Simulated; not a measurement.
# FH5W: molecular dynamics, part 2 of 2

The plan is to follow the molecule's vibrations and see whether its bonds hold. The start is relaxed first. Runs: 150 steps of 1 fs under a Nosé-Hoover thermostat at 400 K; 150 steps of 0.5 fs at constant energy, with velocities drawn for 500 K.

RKS B3LYP-D4/def2-mTZVP.

## Step 8: Run 2

150 steps of 0.5 fs at constant energy, with velocities drawn for 500 K, from the relaxed start.

File input.yaml:

```yaml
crystal:
  periodic: [false, false, false]
  atoms:
    - { symbol: W, position_ang: [-0.28048, 0.281952, 0.362841] }
    - { symbol: F, position_ang: [0.232774, -0.24352, 2.113633] }
    - { symbol: H, position_ang: [1.265811, -0.075155, -0.128949] }
    - { symbol: H, position_ang: [0.422994, 1.652123, -0.384669] }
    - { symbol: H, position_ang: [-1.655594, -0.402427, -0.393427] }
    - { symbol: H, position_ang: [0.062607, -1.266294, -0.133165] }
    - { symbol: H, position_ang: [-0.048112, 0.053321, -1.306265] }
basis:
  gaussian: { orbitals: def2-mTZVP }
hamiltonian:
  xc: b3lyp
  dispersion: d4
md:
  timestep: 0.5
  n_steps: 150
  ensemble: nve
  temperature: 500.0
  initial_velocities: maxwell_boltzmann
  seed: 974646
```

Launch:

```console
> dft run input.yaml --threads 1 --pin off --max-ram 2048MiB --backend cpu --events-out ev --progress --plain --runs-dir out
```

Output (excerpt; [...] marks lines left out):

```text
Warning: RAYON_NUM_THREADS=1 ignored (pool sized by the plan → 1); use --threads N
[...]
Functional definition: B3LYP
[...]
803 factors; integrals over basis functions are off by at most 2.3e-4 eV
[...]
mean field -4623.91666140 eV, -169.9258031033 hartree, gradient 1.5e-5 eV, S^2 0.000000; 0 other end points of the search recorded, 0 dependent functions left out
[...]
reference -4623.91690088 eV, -169.9258119039 hartree; 14, 14 occupied and 56, 56 virtual orbitals, 803 factors
md step     0: t =     0.00 fs  T =   500.0 K  F+E_penalty+E_count = -4624.09614860 eV  E_kin = 0.323150 eV  conserved = -4623.77299860 eV  (26 SCF iters)
[...]
md step    19: t =     9.50 fs  T =   219.4 K  F+E_penalty+E_count = -4623.91426847 eV  E_kin = 0.141774 eV  conserved = -4623.77249487 eV  (31 SCF iters, 11 dispersion substeps)
[...]
md step    38: t =    19.00 fs  T =   179.2 K  F+E_penalty+E_count = -4623.88790526 eV  E_kin = 0.115806 eV  conserved = -4623.77209932 eV  (31 SCF iters, 11 dispersion substeps)
[...]
md step    57: t =    28.50 fs  T =   177.2 K  F+E_penalty+E_count = -4623.88661810 eV  E_kin = 0.114549 eV  conserved = -4623.77206888 eV  (30 SCF iters, 11 dispersion substeps)
[...]
md step    74: t =    37.00 fs  T =   116.6 K  F+E_penalty+E_count = -4623.84728314 eV  E_kin = 0.075328 eV  conserved = -4623.77195538 eV  (31 SCF iters, 11 dispersion substeps)
md step    75: t =    37.50 fs  T =   128.4 K  F+E_penalty+E_count = -4623.85500034 eV  E_kin = 0.082988 eV  conserved = -4623.77201253 eV  (31 SCF iters, 11 dispersion substeps)
```

## Step 9: The log goes on: dynamics from the start

Output, continued (excerpt; [...] marks lines left out):

```text
md step    76: t =    38.00 fs  T =   148.2 K  F+E_penalty+E_count = -4623.86786868 eV  E_kin = 0.095763 eV  conserved = -4623.77210537 eV  (31 SCF iters, 11 dispersion substeps)
[...]
md step    94: t =    47.00 fs  T =   373.0 K  F+E_penalty+E_count = -4624.01378179 eV  E_kin = 0.241058 eV  conserved = -4623.77272424 eV  (30 SCF iters, 11 dispersion substeps)
[...]
md step   112: t =    56.00 fs  T =   288.5 K  F+E_penalty+E_count = -4623.95897331 eV  E_kin = 0.186435 eV  conserved = -4623.77253828 eV  (30 SCF iters, 11 dispersion substeps)
[...]
md step   130: t =    65.00 fs  T =   193.0 K  F+E_penalty+E_count = -4623.89703825 eV  E_kin = 0.124759 eV  conserved = -4623.77227909 eV  (31 SCF iters, 11 dispersion substeps)
[...]
md step   150: t =    75.00 fs  T =   299.3 K  F+E_penalty+E_count = -4623.96574237 eV  E_kin = 0.193455 eV  conserved = -4623.77228725 eV  (26 SCF iters, 11 dispersion substeps)
Total energy: -4623.96598217 eV, -169.9276156081 hartree
Atom 0 at    -0.273255     0.283570     0.360862 Å, force    -1.051364     0.796437     0.679429 eV/Å
Atom 1 at     0.205277    -0.254259     2.117821 Å, force     0.222961     0.421794     0.062358 eV/Å
Atom 2 at     1.182185    -0.318256    -0.048294 Å, force     0.650573    -0.505962     0.011501 eV/Å
Atom 3 at    -0.141801     1.772158    -0.531510 Å, force     0.050726     0.010408     0.154580 eV/Å
Atom 4 at    -1.753346    -0.549504     0.088602 Å, force     0.253444    -0.028501    -0.148556 eV/Å
Atom 5 at    -0.143559    -1.178441    -0.285358 Å, force    -0.084825    -0.951073    -0.542929 eV/Å
Atom 6 at     0.104842     0.142966    -1.287934 Å, force    -0.041516     0.256897    -0.216382 eV/Å
Dipole moment:    -0.207112     0.289249     0.074519 e Å
```

Run time: 5.9 min. Hardware: 1 thread of Arm Neoverse V2, shared host; peak memory 0.12 GiB.

## Step 10: What the atoms did

The trajectory, every 11 steps (energies from step 0):

| time (fs) | T (K) | potential energy change (meV/atom) | total energy change (meV/atom) |
| --- | --- | --- | --- |
| 0.0 | 500 | 0.0 | 0.00 |
| 5.5 | 198 | 28.0 | 0.14 |
| 11.0 | 187 | 29.0 | 0.13 |
| 16.5 | 366 | 12.4 | 0.02 |
| 22.0 | 110 | 36.1 | 0.12 |
| 27.5 | 149 | 32.6 | 0.14 |
| 33.0 | 283 | 20.1 | 0.06 |
| 38.5 | 174 | 30.2 | 0.11 |
| 44.0 | 294 | 19.2 | 0.12 |
| 49.5 | 276 | 20.8 | 0.09 |
| 55.0 | 236 | 24.5 | 0.09 |
| 60.5 | 325 | 16.2 | 0.09 |
| 66.0 | 141 | 33.3 | 0.12 |
| 71.5 | 250 | 23.1 | 0.07 |
| 75.0 | 299 | 18.6 | 0.10 |

time (fs), T (K) and a bar:
```
      0.0        500 ##############################
      3.5        273 #############
      6.5        207 ########
     10.0        207 ########
     13.0        246 ###########
     16.5        366 ####################
     19.5        145 ###
     23.0        142 ###
     26.0        162 ####
     29.5        234 ##########
     32.5        305 ###############
     36.0        121 #
     39.0        202 #######
     42.5        288 ##############
     45.5        340 ##################
     49.0        307 ###############
     52.0        154 ###
     55.5        263 ############
     58.5        334 #################
     62.0        318 ################
     65.0        193 #######
     68.5        108 
     71.5        250 ###########
     75.0        299 ###############
```

## Step 11: Snapshots as a file

Extended XYZ, with forces in eV/Å:

```xyz
7
time_fs=9.5 T=219 dE=0.1819
W    -0.282    0.277    0.362   -0.175    1.495    0.517
F     0.246   -0.221    2.124   -0.117   -0.142   -0.142
H     1.285   -0.011   -0.039    0.238   -0.497   -0.324
H     0.524    1.591   -0.340   -0.076    0.314    0.278
H    -1.685   -0.286   -0.441    0.042   -0.141   -0.227
H    -0.058   -1.228   -0.239    0.354   -0.342   -0.358
H     0.028    0.374   -1.345   -0.266   -0.687    0.256
7
time_fs=19.0 T=179 dE=0.2082
W    -0.283    0.276    0.362    0.896   -1.142   -0.761
F     0.254   -0.204    2.130   -0.176   -0.250   -0.144
H     1.289   -0.224   -0.113   -0.644    0.483    0.255
H     0.532    1.716   -0.106   -0.186   -0.195   -0.198
H    -1.651   -0.228   -0.589    0.059    0.144    0.430
H     0.000   -1.214   -0.489   -0.295    0.668    0.821
H    -0.024    0.238   -1.296    0.347    0.291   -0.402
7
time_fs=28.0 T=159 dE=0.2216
W    -0.282    0.274    0.362   -0.545    1.525    0.823
F     0.255   -0.199    2.128   -0.213   -0.293   -0.160
H     1.176   -0.218   -0.114    1.018   -0.045   -0.083
H     0.452    1.761   -0.028    0.183   -0.041   -0.478
H    -1.661   -0.155   -0.529   -0.335   -0.276   -0.054
H    -0.063   -1.120   -0.399    0.030   -1.152   -0.536
H     0.085    0.248   -1.343   -0.138    0.281    0.487
7
time_fs=37.5 T=128 dE=0.2411
W    -0.281    0.275    0.362    0.276    0.136    0.197
F     0.246   -0.206    2.121   -0.023   -0.211   -0.015
H     1.331   -0.142   -0.051   -0.747   -0.189    0.088
H     0.431    1.723   -0.243   -0.153   -0.082    0.240
H    -1.784   -0.224   -0.412    0.536   -0.068    0.059
H    -0.152   -1.285   -0.385    0.202    1.010    0.117
H     0.142    0.414   -1.245   -0.092   -0.596   -0.687
7
time_fs=47.0 T=373 dE=0.0824
W    -0.280    0.279    0.364    0.533    0.133   -0.700
F     0.236   -0.222    2.112   -0.072   -0.049    0.147
H     1.242   -0.268   -0.003    0.158    0.004   -0.105
H     0.348    1.682   -0.363   -0.061    0.278    0.039
H    -1.657   -0.416   -0.320   -0.374   -0.119   -0.115
H    -0.076   -1.132   -0.455   -0.117   -0.436    0.174
H     0.064    0.197   -1.356   -0.066    0.188    0.561
7
time_fs=56.0 T=288 dE=0.1372
W    -0.278    0.283    0.363   -0.359   -1.007   -0.383
F     0.224   -0.240    2.110    0.070    0.075    0.182
H     1.204   -0.379   -0.021    0.200    0.346    0.035
H     0.199    1.767   -0.409   -0.079   -0.199    0.010
H    -1.640   -0.603   -0.240    0.085    0.470    0.284
H    -0.060   -1.191   -0.378   -0.222   -0.174    0.380
H    -0.022    0.073   -1.286    0.306    0.488   -0.508
7
time_fs=65.5 T=165 dE=0.2171
W    -0.275    0.284    0.361    0.601   -0.723    0.321
F     0.213   -0.255    2.114    0.029    0.366   -0.060
H     1.278   -0.290   -0.035   -0.594   -0.070    0.055
H     0.003    1.776   -0.476    0.068    0.038   -0.006
H    -1.687   -0.560   -0.022   -0.178   -0.166   -0.190
H    -0.163   -1.372   -0.112    0.179    0.973   -0.495
H     0.052    0.231   -1.343   -0.105   -0.418    0.375
7
time_fs=75.0 T=299 dE=0.1304
W    -0.273    0.284    0.361   -1.051    0.796    0.679
F     0.205   -0.254    2.118    0.223    0.422    0.062
H     1.182   -0.318   -0.048    0.651   -0.506    0.011
H    -0.142    1.772   -0.531    0.051    0.010    0.155
H    -1.753   -0.549    0.089    0.253   -0.029   -0.149
H    -0.144   -1.178   -0.285   -0.085   -0.951   -0.543
H     0.105    0.143   -1.288   -0.042    0.257   -0.216
```

On run 2: The temperature starts at 500 K and averages 253 K in the second half, where it ranges from 100 to 373 K. About half is expected from a start at a minimum: kinetic energy passes into potential energy until both shares match. The total energy strays from its start by at most 0.15 meV/atom, 0.7 % of the mean kinetic energy, so a step of 0.5 fs is short enough over this time. The bonding pattern survives the run.

## Step 12: Outcome

The summary covers parts 1 to 2.

| quantity | value |
| --- | --- |
| relaxation of the start | 34 moves, 4.530 eV lower |
| run 1: length | 150 steps of 1 fs |
| run 1: temperature, first and last step | 400 and 306 K |
| run 1: temperature, second half | mean 274 K, from 79 to 481 K |
| run 1: potential energy, second half | +27 meV/atom from this run's first step |
| run 1: largest change of the conserved energy | 1.33 meV/atom |
| run 1: bonds formed or broken | 0 |
| run 2: length | 150 steps of 0.5 fs |
| run 2: temperature, first and last step | 500 and 299 K |
| run 2: temperature, second half | mean 253 K, from 100 to 373 K |
| run 2: potential energy, second half | +23 meV/atom from this run's first step |
| run 2: largest change of the total energy | 0.15 meV/atom |
| run 2: bonds formed or broken | 0 |

**Reading.** Mean temperatures of the second halves: 274 K, 253 K. No bond formed or broke in any run. Averages from a run of 75 fs with 7 atoms are rough. The nuclei move classically, without zero-point motion, which matters most for hydrogen.
